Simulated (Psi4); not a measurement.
**GaNH4 (GaH2(NH2)): BP86/def2-TZVP (sweep point 8)**

What is the vertical ionisation energy of GaNH4 (GaH2(NH2)) at BP86/def2-TZVP (sweep point 8)? Input form: a Python script.

The results are computed with Psi4 1.11.

15 further runs of the same task are left out: 13 that didn't finish, 2 set aside as unsound or not needed.

**1. Starting point**

GaNH4: 6 atoms, total charge 0, spin state singlet. SMILES: `[H][Ga]([H])[NH2]`. The shape comes from GFN2-xTB, which is rough for such elements, and wasn't checked as a minimum.

Bond lengths: Ga1–N4 1.802 Å, Ga1–H2 1.547 Å, Ga1–H3 1.547 Å, N4–H5 1.013 Å, N4–H6 1.014 Å. Angles: Ga1–N4–H5 125.6°, Ga1–N4–H6 126.0°, H2–Ga1–N4 119.2°, H3–Ga1–N4 119.0°, H5–N4–H6 108.4°, H2–Ga1–H3 121.8°.

**2. A single-point energy at BP86/def2-TZVP (sweep point 8)**

Input file run.py:

```python
import psi4

psi4.set_memory('1600 MB')
psi4.set_num_threads(1)
psi4.set_output_file('run.log', False)

geom = psi4.geometry("""
Ga     0.424050     0.733460     0.007650
H      1.890040     0.754090     0.501460
H     -0.291350     2.018260    -0.474150
N     -0.478200    -0.825800    -0.001250
H     -1.435720    -0.951110    -0.308080
H     -0.108820    -1.728900     0.274370
symmetry c1
""")

options = {'basis': 'def2-TZVP', 'puream': True, 'scf_type': 'pk', 'dft_radial_points': 99, 'dft_spherical_points': 590}
psi4.set_options(options)

energy_value = psi4.energy("bp86", molecule=geom)
print('E =', round(energy_value, 9))
```

Command:

```console
$ python run.py
```

run.log:

```text
INFO     [psi4.driver.driver:534] Return energy(): -1982.3052148774848

    h
    h
    h

    -----------------------------------------------------------------------

    Memory:     1.5 GiB
    Threads:    1
                ecpint, einsums, f̶o̶r̶t̶e̶, gauxc, gcp, g̶d̶m̶a̶, geometric, g̶p̶u̶_̶d̶f̶c̶c̶,
                i̶n̶t̶e̶g̶r̶a̶t̶o̶r̶x̶x̶, i̶p̶i̶, libefp, m̶d̶i̶, m̶p̶2̶d̶, m̶r̶c̶c̶, ooo,
                o̶p̶e̶n̶f̶e̶r̶m̶i̶o̶n̶p̶s̶i̶4̶, pcmsolver, p̶s̶i̶4̶f̶o̶c̶k̶c̶i̶, p̶s̶i̶x̶a̶s̶,
                p̶y̶e̶i̶n̶s̶u̶m̶s̶, r̶e̶s̶p̶, s̶i̶m̶i̶n̶t̶, s̶n̶s̶m̶p̶2̶,
                v̶2̶r̶d̶m̶_̶c̶a̶s̶s̶c̶f̶

   => Loading Basis Set <=

    Name: DEF2-TZVP
    Role: ORBITAL
    Keyword: BASIS

         ---------------------------------------------------------
                                   SCF
                              RKS Reference
                        1 Threads,   1525 MiB Core
         ---------------------------------------------------------

  ==> Geometry <==

    Molecular point group: c1
    Full point group: C1

    Geometry (in Angstrom), charge = 0, multiplicity = 1:

       Center              X                  Y                   Z               Mass
    ------------   -----------------  -----------------  -----------------  -----------------
         GA           0.164319011264     0.284017742345     0.001861970818    68.925573500000
         H            1.630309011264     0.304647742345     0.495671970818     1.007825032230
         H           -0.551080988736     1.568817742345    -0.479938029182     1.007825032230
         N           -0.737930988736    -1.275242257655    -0.007038029182    14.003074004430
         H           -1.695450988736    -1.400552257655    -0.313868029182     1.007825032230
         H           -0.368550988736    -2.178342257655     0.268581970818     1.007825032230

  Running in c1 symmetry.

  Rotational constants: A =      3.34074  B =      0.34560  C =      0.31321 [cm^-1]
  Rotational constants: A = 100152.93031  B =  10360.90765  C =   9389.66401 [MHz]
  Nuclear repulsion =  108.906552615978484

  Charge       = 0
  Multiplicity = 1
  Electrons    = 42
  Nalpha       = 21
  Nbeta        = 21

  ==> Algorithm <==

  SCF Algorithm Type is PK.
  DIIS enabled.
  MOM disabled.
  Fractional occupation disabled.
  Guess Type is SAD.
  Energy threshold   = 1.00e-06
  Density threshold  = 1.00e-06
  Integral threshold = 1.00e-12

  ==> Primary Basis <==

  Basis Set: DEF2-TZVP
    Blend: DEF2-TZVP
    Number of shells: 43
    Number of basis functions: 103
    Number of Cartesian functions: 115
    Spherical Harmonics?: true
    Max angular momentum: 3

  ==> DFT Potential <==

   => LibXC <=

    Version 7.1.2

   => Composite Functional: BP86 <=

    BP86 GGA Exchange-Correlation Functional

    Deriv               =              1
    GGA                 =           TRUE
    Meta                =          FALSE

    Exchange Hybrid     =          FALSE
    MP2 Hybrid          =          FALSE

   => Exchange Functionals <=

    1.0000     XC_GGA_X_B88

   => Correlation Functionals <=

    1.0000     XC_GGA_C_P86

   => LibXC Density Thresholds  <==

    XC_GGA_C_P86:  1.00E-15
    XC_GGA_X_B88:  1.00E-15

   => Molecular Quadrature <=

    Radial Scheme          =       TREUTLER
    Pruning Scheme         =           NONE
    Nuclear Scheme         =       TREUTLER

    Blocking Scheme        =         OCTREE
    BS radius alpha        =              1
    Pruning alpha          =              1
    Radial Points          =             99
    Spherical Points       =            590
    Total Points           =         335143
    Total Blocks           =           2429
    Max Points             =            256
    Max Functions          =            102
    Weights Tolerance      =       1.00E-15

  ==> Integral Setup <==

  Using in-core PK algorithm.
   Calculation information:
      Number of atoms:                   6
      Number of AO shells:              43
      Number of primitives:             82
      Number of atomic orbitals:       115
      Number of basis functions:       103

      Integral cutoff                 1.00e-12
      Number of threads:                 1

  Performing in-core PK
  Using 28692092 doubles for integral storage.
  We computed 426079 shell quartets total.
  Whereas there are 447931 unique shell quartets.

  ==> DiskJK: Disk-Based J/K Matrices <==

    J tasked:                  Yes
    K tasked:                   No
    wK tasked:                  No
    Memory [MiB]:              858
    Schwarz Cutoff:          1E-12

  Cached 33.3% of DFT collocation blocks in 0.270 [GiB].

  Minimum eigenvalue in the overlap matrix is 4.3880602058E-03.
  Reciprocal condition number of the overlap matrix is 7.1709634687E-04.
    Using symmetric orthogonalization.

  ==> Pre-Iterations <==

  SCF Guess: Superposition of Atomic Densities via on-the-fly atomic UHF (no occupation information).

   -------------------------
    Irrep   Nso     Nmo
   -------------------------
     A        103     103
   -------------------------
    Total     103     103
   -------------------------

  ==> Iterations <==

                        Total Energy        Delta E     RMS |[F,P]|

   @RKS iter SAD: -1979.14527641062341   -1.97915e+03   0.00000e+00
   @RKS iter   1: -1979.89929494955049   -7.54019e-01   3.38521e-02 DIIS/ADIIS
   @RKS iter   2: -1926.83000838589805    5.30693e+01   1.01966e-01 ADIIS
   @RKS iter   3: -1978.85663155332122   -5.20266e+01   4.28628e-02 DIIS/ADIIS
   @RKS iter   4: -1982.15367001616119   -3.29704e+00   5.34131e-03 DIIS/ADIIS
   @RKS iter   5: -1981.82667118062022    3.26999e-01   9.14121e-03 DIIS/ADIIS
   @RKS iter   6: -1982.30431074213288   -4.77640e-01   3.34627e-04 DIIS/ADIIS
   @RKS iter   7: -1982.30509618649739   -7.85444e-04   1.40873e-04 DIIS/ADIIS
   @RKS iter   8: -1982.30520411771681   -1.07931e-04   3.94472e-05 DIIS
   @RKS iter   9: -1982.30521478688433   -1.06692e-05   4.14570e-06 DIIS
   @RKS iter  10: -1982.30521487012993   -8.32456e-08   1.21381e-06 DIIS
   @RKS iter  11: -1982.30521487748479   -7.35486e-09   1.70600e-07 DIIS
  Energy and wave function converged.

  ==> Post-Iterations <==

   Electrons on quadrature grid:
      Ntotal   =   42.0000001740 ; deviation = 1.740e-07

    Orbital Energies [Eh]
    ---------------------

    Doubly Occupied:

       1A   -371.038064     2A    -45.338640     3A    -40.182362
       4A    -40.178312     5A    -40.177836     6A    -13.985500
       7A     -5.255777     8A     -3.588797     9A     -3.578223
      10A     -3.577977    11A     -0.774373    12A     -0.723181
      13A     -0.719558    14A     -0.719124    15A     -0.717385
      16A     -0.704522    17A     -0.430394    18A     -0.424735
      19A     -0.312513    20A     -0.264318    21A     -0.230051

    Virtual:

      22A     -0.056934    23A     -0.006390    24A      0.033089
      25A      0.079474    26A      0.081827    27A      0.093414
      28A      0.143218    29A      0.152719    30A      0.185687
      31A      0.209309    32A      0.217455    33A      0.226935
      34A      0.257633    35A      0.310287    36A      0.337523
      37A      0.374254    38A      0.376837    39A      0.413898
      40A      0.423180    41A      0.459870    42A      0.472224
      43A      0.538116    44A      0.557648    45A      0.741221
      46A      0.761087    47A      0.770918    48A      0.839795
      49A      0.858798    50A      0.909673    51A      0.917502
      52A      0.935411    53A      0.988250    54A      1.017951
      55A      1.020450    56A      1.072500    57A      1.192427
      58A      1.271321    59A      1.336873    60A      1.406882
      61A      1.414832    62A      1.659376    63A      1.674062
      64A      1.775236    65A      1.781881    66A      1.801203
      67A      1.883004    68A      1.951074    69A      1.964809
      70A      2.086384    71A      2.096131    72A      2.141777
      73A      2.157772    74A      2.209857    75A      2.271359
      76A      2.296087    77A      2.324678    78A      2.332142
      79A      2.422861    80A      2.487621    81A      2.551161
      82A      2.552754    83A      2.793315    84A      2.839775
      85A      3.064418    86A      3.088776    87A      3.182416
      88A      3.418201    89A      3.798063    90A      3.897079
      91A      4.125269    92A      4.166422    93A      4.176987
      94A      4.317945    95A      4.494179    96A      4.638748
      97A      4.688740    98A      4.874578    99A      4.957148
     100A      5.231589   101A      5.392874   102A      5.543900
     103A     31.408448

    Final Occupation by Irrep:
              A
    DOCC [    21 ]
    NA   [    21 ]
    NB   [    21 ]

  @RKS Final Energy: -1982.30521487748479

   => Energetics <=

    Nuclear Repulsion Energy =            108.9065526159784838
    One-Electron Energy =               -2977.7463706930475382
    Two-Electron Energy =                 970.2373998503112489
    DFT Exchange-Correlation Energy =     -83.7027966507268815
    Empirical Dispersion Energy =           0.0000000000000000
    VV10 Nonlocal Energy =                  0.0000000000000000
    Total Energy =                      -1982.3052148774847865

Computation Completed

Properties will be evaluated at   0.000000,   0.000000,   0.000000 [a0]

Properties computed using the SCF density matrix

 Multipole Moments:

 ------------------------------------------------------------------------------------
     Multipole            Electronic (a.u.)      Nuclear  (a.u.)        Total (a.u.)
 ------------------------------------------------------------------------------------

 L = 1.  Multiply by 2.5417464519 to convert [e a0] to [Debye]
 Dipole X            :          1.7366750           -1.9963096           -0.2596345
 Dipole Y            :          2.9945291           -3.4536159           -0.4590868
 Dipole Z            :          0.0235024           -0.0398680           -0.0163656
 Magnitude           :                                                    0.5276728

 ------------------------------------------------------------------------------------

	total time  =         10 seconds =       0.17 minutes
```

On the terminal:

```text
E = -1982.305214877
```

Wall time 10 s (1 thread of Intel Xeon 6975P-C (Granite Rapids), shared host); peak memory 0.75 GiB.

[end of part 1 of 2]
